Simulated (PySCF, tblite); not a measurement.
# C4H9BrGaN: geometry, infrared bands and NMR shifts

Wanted: the infrared bands and NMR shifts of C4H9BrGaN (`CN(C)/C=[CH]/[GaH][Br]`), by calculation.

Computed with tblite 0.8.0 and PySCF 2.14.0, with density-fitted response routines of our own, on a single molecule in the gas phase. Atoms are numbered from 0 throughout.

## (1) The starting structure

16 atoms, charge 0, multiplicity 1; geometry from: force field or distance geometry start.

Bonds of the start (Å): C0–N1 1.44, N1–C2 1.45, N1–C3 1.42, C3–C4 1.32, C4–Ga5 2.13, Ga5–Br6 2.43, C0–H7 1.11, C0–H8 1.11, C0–H9 1.11, C2–H10 1.11, C2–H11 1.12, C2–H12 1.11, C3–H13 1.09, C4–H14 1.11, Ga5–H15 1.54.

## (2) Optimising the geometry with GFN2-xTB

What the job is given:

```
{"job": {"kind": "relax", "xc": "GFN2-xTB", "basis": "xTB"}, "charge": 0, "multiplicity": 1}
C     -1.828100     0.385700     1.084500
N     -0.917600    -0.270300     0.189300
C     -1.400600    -0.940600    -1.006500
C      0.488300    -0.333000     0.401800
C      1.219200     0.638500    -0.115900
Ga     3.339000     0.707100     0.088200
Br     4.780000    -1.158400    -0.496900
H     -1.319400     1.141200     1.716600
H     -2.583500     0.915300     0.468600
H     -2.339600    -0.362200     1.722300
H     -1.900900    -0.148000    -1.608600
H     -0.545900    -1.308000    -1.628000
H     -2.065300    -1.777800    -0.719500
H      0.927100    -1.150500     0.973400
H      0.687900     1.432600    -0.682400
H      3.451800     2.237300    -0.039200
```

The run is started by

```bash
> OMP_NUM_THREADS=1 python probes_run.py task.json out
```

One launch serves the whole session: the jobs run in the order shown.

Log:

```text
step      E/eV     max force
  0    -580.35891    1.616
  1    -580.50224    1.273
  2    -580.69502    0.958
  3    -580.75580    0.740
  4    -580.80542    0.840
  5    -580.85633    0.774
  6    -580.91088    0.732
  7    -580.93579    0.376
  8    -580.94946    0.378
  9    -580.96180    0.366
 10    -580.97659    0.417
 11    -580.99360    0.404
 12    -581.00629    0.271
 13    -581.01380    0.214
 14    -581.01966    0.252
 15    -581.02529    0.230
 16    -581.03080    0.198
 17    -581.03610    0.200
 18    -581.04137    0.208
 19    -581.04769    0.233
 20    -581.05667    0.271
 21    -581.06874    0.281
 22    -581.08111    0.228
 23    -581.09159    0.250
 24    -581.10102    0.251
 25    -581.11099    0.308
 26    -581.12228    0.297
 27    -581.13344    0.252
 28    -581.14163    0.229
 29    -581.14651    0.212
 30    -581.15106    0.215
 31    -581.15782    0.198
 32    -581.16778    0.198
 33    -581.17753    0.270
 34    -581.18769    0.289
 35    -581.19768    0.266
 36    -581.20774    0.240
 37    -581.21710    0.276
 38    -581.22540    0.341
 39    -581.23273    0.282
 40    -581.23960    0.230
 41    -581.24600    0.214
 42    -581.25217    0.267
 43    -581.25865    0.340
 44    -581.26584    0.316
 45    -581.27420    0.236
 46    -581.28320    0.291
 47    -581.29568    0.570
 48    -581.31508    0.561
 49    -581.35996    0.445
 50    -581.39095    0.553
 51    -581.41467    0.818
 52    -581.45009    0.322
 53    -581.47449    0.277
 54    -581.49907    0.319
 55    -581.51998    0.270
 56    -581.54125    0.285
 57    -581.55603    0.297
 58    -581.57026    0.502
 59    -581.59045    0.436
 60    -581.61503    0.336
 61    -581.64772    0.348
 62    -581.65568    0.287
 63    -581.66749    0.325
 64    -581.67980    0.265
 65    -581.68793    0.256
 66    -581.69451    0.232
 67    -581.70178    0.211
 68    -581.70730    0.201
 69    -581.71392    0.165
 70    -581.72028    0.218
 71    -581.72998    0.196
 72    -581.73876    0.208
 73    -581.74638    0.214
 74    -581.75323    0.177
 75    -581.75936    0.160
 76    -581.76300    0.216
 77    -581.76663    0.138
 78    -581.76913    0.107
 79    -581.77149    0.125
 80    -581.77385    0.147
 81    -581.77722    0.116
 82    -581.78169    0.159
 83    -581.78835    0.193
 84    -581.79561    0.194
 85    -581.80226    0.197
 86    -581.81006    0.224
 87    -581.82207    0.259
 88    -581.82257    0.561
 89    -581.84276    0.328
 90    -581.85552    0.251
 91    -581.86727    0.211
 92    -581.88831    0.196
 93    -581.89619    0.221
 94    -581.90743    0.238
 95    -581.91457    0.177
 96    -581.91918    0.146
 97    -581.92423    0.148
 98    -581.92929    0.177
 99    -581.93513    0.172
100    -581.93813    0.151
101    -581.94046    0.106
102    -581.94153    0.079
103    -581.94290    0.071
104    -581.94407    0.081
105    -581.94536    0.074
106    -581.94619    0.058
107    -581.94671    0.053
108    -581.94709    0.049
109    -581.94744    0.036
110    -581.94771    0.031
111    -581.94787    0.022
112    -581.94798    0.023
113    -581.94810    0.023
114    -581.94825    0.031
115    -581.94843    0.035
116    -581.94861    0.033
117    -581.94881    0.034
118    -581.94901    0.033
119    -581.94921    0.032
120    -581.94936    0.028
121    -581.94945    0.022
122    -581.94952    0.018
123    -581.94959    0.015
124    -581.94964    0.017
125    -581.94968    0.015
126    -581.94970    0.013
127    -581.94972    0.013
128    -581.94975    0.013
129    -581.94978    0.010
130    -581.94979    0.012
131    -581.94981    0.010
132    -581.94983    0.011
133    -581.94986    0.017
134    -581.94991    0.021
135    -581.94996    0.025
136    -581.95002    0.029
137    -581.95011    0.027
138    -581.95024    0.031
139    -581.95038    0.029
140    -581.95047    0.018
141    -581.95050    0.012
142    -581.95052    0.008
```

Along the way: (not every step is listed)

| step | energy from step 0 (eV) | largest force (eV/Å) |
| --- | --- | --- |
| 0 | 0.0000 | 1.6159 |
| 1 | -0.1433 | 1.2735 |
| 2 | -0.3361 | 0.9579 |
| 3 | -0.3969 | 0.7397 |
| 4 | -0.4465 | 0.8403 |
| 5 | -0.4974 | 0.7736 |
| 6 | -0.5520 | 0.7322 |
| 7 | -0.5769 | 0.3759 |
| 8 | -0.5906 | 0.3776 |
| 20 | -0.6978 | 0.2714 |
| 32 | -0.8089 | 0.1985 |
| 44 | -0.9069 | 0.3163 |
| 56 | -1.1823 | 0.2851 |
| 68 | -1.3484 | 0.2005 |
| 80 | -1.4149 | 0.1466 |
| 92 | -1.5294 | 0.1961 |
| 104 | -1.5852 | 0.0812 |
| 116 | -1.5897 | 0.0335 |
| 128 | -1.5908 | 0.0127 |
| 137 | -1.5912 | 0.0267 |
| 138 | -1.5913 | 0.0313 |
| 139 | -1.5915 | 0.0286 |
| 140 | -1.5916 | 0.0176 |
| 141 | -1.5916 | 0.0117 |
| 142 | -1.5916 | 0.0084 |

Close pairs (by a distance rule), those that changed most:

| bond | before (Å) | after (Å) | change (Å) |
| --- | --- | --- | --- |
| C4–Ga5 | 2.131 | 1.973 | -0.157 |
| Ga5–Br6 | 2.429 | 2.290 | -0.138 |
| N1–C3 | 1.423 | 1.352 | -0.071 |
| Ga5–H15 | 1.540 | 1.575 | +0.035 |
| C3–C4 | 1.321 | 1.352 | +0.031 |
| C2–H11 | 1.119 | 1.091 | -0.028 |
| C4–H14 | 1.111 | 1.083 | -0.028 |
| C0–H7 | 1.109 | 1.088 | -0.020 |

The next job starts from the end point, and lists it.

## (3) Vibrational analysis with GFN2-xTB

What the job is given:

```
{"job": {"kind": "ir", "xc": "GFN2-xTB", "basis": "xTB"}, "charge": 0, "multiplicity": 1}
C     -1.649722    -0.318087     1.369625
N     -0.843911    -0.339256     0.175589
C     -1.552995    -0.347867    -1.079381
C      0.460366     0.014562     0.224423
C      1.290989     0.290143    -0.806555
Ga     3.169969     0.685853    -0.351898
Br     3.744482     0.698120     1.865206
H     -1.012569    -0.397185     2.248197
H     -2.232719     0.607492     1.444211
H     -2.341028    -1.163148     1.363725
H     -1.730941     0.666686    -1.455354
H     -0.980249    -0.901006    -1.824566
H     -2.512237    -0.844334    -0.945084
H      0.856910     0.040412     1.239935
H      0.939591     0.282570    -1.830956
H      4.386467     1.033988    -1.289479
```

Log:

```text
mode    cm-1     km/mol
  1      46.6      1.44
  2      51.9      4.97
  3      89.5      5.75
  4     103.5      0.77
  5     135.3      2.13
  6     162.9     11.31
  7     189.7      0.71
  8     238.7     12.22
  9     279.2     15.38
 10     292.8     18.50
 11     337.7     72.53
 12     429.5      6.68
 13     459.1      9.14
 14     541.1    310.52
 15     641.3     28.61
 16     686.3     77.54
 17     871.6     10.78
 18     951.3      5.85
 19    1054.1      4.76
 20    1089.7      7.89
 21    1097.2     93.44
 22    1113.1      3.91
 23    1125.4     22.61
 24    1253.9      9.76
 25    1337.2     10.23
 26    1372.4     64.41
 27    1413.4      2.39
 28    1425.4      4.83
 29    1469.6     10.00
 30    1475.1      4.63
 31    1487.9      5.20
 32    1492.4      7.05
 33    1576.7    278.79
 34    1609.1    901.39
 35    2916.1     16.37
 36    2920.1     76.18
 37    2949.1     28.45
 38    2984.5     44.67
 39    2999.2     12.01
 40    3014.8     52.89
 41    3028.7     20.89
 42    3036.1     26.17
```

Which atoms move in the most intense modes:

| cm⁻¹ | km/mol | atoms |
| --- | --- | --- |
| 338 | 72.5 | H15 81 % |
| 541 | 310.5 | H15 91 % |
| 686 | 77.5 | C4 50 %, H14 20 %, C3 10 % |
| 1097 | 93.4 | H11 23 %, H7 16 %, C2 11 % |
| 1372 | 64.4 | N1 44 %, H13 19 % |
| 1577 | 278.8 | H15 91 % |
| 1609 | 901.4 | C3 54 %, C4 21 %, N1 11 % |
| 2920 | 76.2 | H8 72 %, H10 18 % |

## (4) NMR shieldings: PBE0/pcSseg-1

The job, as its differences from that of step 3:

```diff
@@ -1,2 +1,2 @@
-{"job": {"kind": "ir", "xc": "GFN2-xTB", "basis": "xTB"}, "charge": 0, "multiplicity": 1}
+{"job": {"kind": "nmr", "xc": "PBE0", "basis": "pcSseg-1"}, "charge": 0, "multiplicity": 1}
 C     -1.649722    -0.318087     1.369625
```

Method: GIAO PBE0/pcSseg-1 NMR shielding, non-relativistic, gas phase.

Log:

```text
coarse grid: 62840 points
cycle   1  E = -4710.2103173221  dE = -1.032e+00  |g| = 1.226e+00  |ddm| = 3.725e+00
cycle   2  E = -4710.1108803326  dE =  9.944e-02  |g| = 1.304e+00  |ddm| = 1.375e+00
cycle   3  E = -4710.3190512882  dE = -2.082e-01  |g| = 2.399e-01  |ddm| = 1.010e+00
cycle   4  E = -4710.3283236197  dE = -9.272e-03  |g| = 7.274e-02  |ddm| = 2.250e-01
cycle   5  E = -4710.3293460937  dE = -1.022e-03  |g| = 3.120e-02  |ddm| = 8.630e-02
cycle   6  E = -4710.3295552026  dE = -2.091e-04  |g| = 6.520e-03  |ddm| = 2.781e-02
cycle   7  E = -4710.3295639131  dE = -8.711e-06  |g| = 1.514e-03  |ddm| = 6.317e-03
final grid: 130536 points
cycle   8  E = -4710.3295077047  dE =  4.069e-07  |g| = 2.066e-03  |ddm| = 3.563e-03
cycle   9  E = -4710.3295064363  dE =  1.268e-06  |g| = 3.086e-03  |ddm| = 4.531e-03
cycle  10  E = -4710.3295086671  dE = -2.231e-06  |g| = 3.078e-04  |ddm| = 2.783e-03
cycle  11  E = -4710.3295086864  dE = -1.926e-08  |g| = 4.897e-05  |ddm| = 2.774e-04
cycle  12  E = -4710.3295086870  dE = -6.412e-10  |g| = 1.224e-05  |ddm| = 5.689e-05
converged SCF energy = -4710.3295086870

GIAO shielding tensors (ppm)
atom      isotropic    diamagn.    paramagn.     s11        s22        s33       span
  0 C      141.296     245.593    -104.297    109.118    128.885    185.886     76.768
  1 N      170.098     331.120    -161.022     94.774    189.750    225.768    130.994
  2 C      150.610     246.888     -96.277    128.207    139.145    184.479     56.271
  3 C       25.170     255.903    -230.733    -77.324     37.519    115.314    192.638
  4 C       84.805     258.532    -173.727      9.221     73.683    171.510    162.289
  5 Ga    1246.833    2635.776   -1388.944   1098.321   1251.228   1390.949    292.628
  6 Br    2612.899    3126.777    -513.878   2094.277   2742.958   3001.461    907.185
  7 H       28.607      30.385      -1.778     24.143     28.279     33.399      9.256
  8 H       28.615      29.543      -0.928     24.955     25.737     35.154     10.199
  9 H       28.768      29.477      -0.709     24.527     26.511     35.266     10.738
 10 H       29.114      30.399      -1.286     25.394     26.414     35.533     10.138
 11 H       28.598      30.922      -2.325     24.098     27.414     34.281     10.183
 12 H       29.175      30.028      -0.854     24.498     27.897     35.129     10.631
 13 H       24.564      34.274      -9.710     18.326     22.666     32.699     14.373
 14 H       26.567      33.423      -6.856     23.634     26.025     30.042      6.409
 15 H       25.136      25.713      -0.577     18.691     20.022     36.695     18.004
```

Wall time 65 s (1 thread of AMD EPYC 7R43, shared host); peak memory 0.97 GiB.

Shifts follow as δ = σ(reference) − σ, with reference shieldings (ppm) from runs at the same level and on the same kind of geometry: 1H TMS 31.72, 13C TMS 186.9, 15N NH3 267.7, 79Br HBr 2622. The references are single molecules in the gas phase, so shifts against H2O, NH3, PH3, H3PO4 or CFCl3 are not on the usual liquid scales and can be off by tens of ppm. Atoms listed in one row are averaged.

| atoms | environment | σ (ppm) | δ (ppm) |
| --- | --- | --- | --- |
| C3 | alkene carbon bearing nitrogen | 25.2 | 161.8 |
| C4 | β carbon of an enol-ether or enamine type C=C | 84.8 | 102.1 |
| C0, C2 | methyl carbon bonded to N | 146.0 | 41.0 |
| H13 | hydrogen on an alkene carbon bearing nitrogen | 24.56 | 7.15 |
| H15 | hydrogen on a Ga bonded to C, Br | 25.14 | 6.58 |
| H14 | hydrogen on a β carbon of an enol-ether or enamine type C=C | 26.57 | 5.15 |
| H7, H8, H9, H10, H11, H12 | hydrogen on a methyl carbon bonded to N | 28.81 | 2.90 |
| N1 | enamine nitrogen | 170.1 | 97.6 |
| Ga5 | Ga bonded to C, Br, H | 1247 | – |
| Br6 | bromine bonded to Ga | 2613 | 9 |

Charges from the same density, by scheme (e):

| atoms | Mulliken | IAO | Hirshfeld | ESP fit |
| --- | --- | --- | --- | --- |
| C0, C2 | -0.07 | -0.31 | -0.06 | -0.41 |
| N1 | -0.66 | -0.14 | -0.03 | 0.15 |
| C3 | 0.25 | 0.01 | 0.00 | -0.13 |
| C4 | -0.64 | -0.55 | -0.25 | -0.50 |
| Ga5 | 0.79 | 0.55 | 0.38 | 0.55 |
| Br6 | -0.46 | -0.29 | -0.21 | -0.29 |

Mayer bond orders: C0–N1 0.96, N1–C2 0.95, N1–C3 1.12, C3–C4 1.65, C4–Ga5 0.93, Ga5–Br6 0.84.

## (5) Summary of results

```
                                                               quantity                       value
                              strongest single infrared mode (GFN2-xTB)       1609 cm⁻¹, 901 km/mol
                                           zero-point energy (GFN2-xTB)               74.0 kcal/mol
13C shifts against TMS (PBE0/pcSseg-1, means over atoms taken as alike)      161.8, 102.1, 41.0 ppm
 1H shifts against TMS (PBE0/pcSseg-1, means over atoms taken as alike)  7.15, 6.58, 5.15, 2.90 ppm
                                 15N shifts against NH3 (PBE0/pcSseg-1)                    97.6 ppm
                                79Br shifts against HBr (PBE0/pcSseg-1)                       9 ppm
                                       shieldings of Ga (PBE0/pcSseg-1)              Ga5 1246.8 ppm
```

Relaxing lowered the energy by 1.592 eV in 142 steps; the close pair that moved most is C4–Ga5, from 2.131 to 1.973 Å. No mode is imaginary among the 42: a minimum at this level. The strongest single mode, at 1609 cm⁻¹, moves mainly C3. Unscaled tight-binding wavenumbers are off by several per cent, some by more. Its intensities can rank the bands wrongly. C3 (alkene carbon bearing nitrogen) lies farthest downfield among carbon, at 161.8 ppm; an sp2 carbon further deshielded by the attached heteroatom. H13 (hydrogen on an alkene carbon bearing nitrogen) lies farthest downfield among hydrogen, at 7.15 ppm; attached to an sp2 carbon and in the plane of the double bond. At PBE0/pcSseg-1: The widest tensor belongs to Br6: span 907 ppm, with a paramagnetic part of -514 ppm. Spin-orbit coupling is left out, which matters for shieldings and couplings at and beside the heavy atoms.
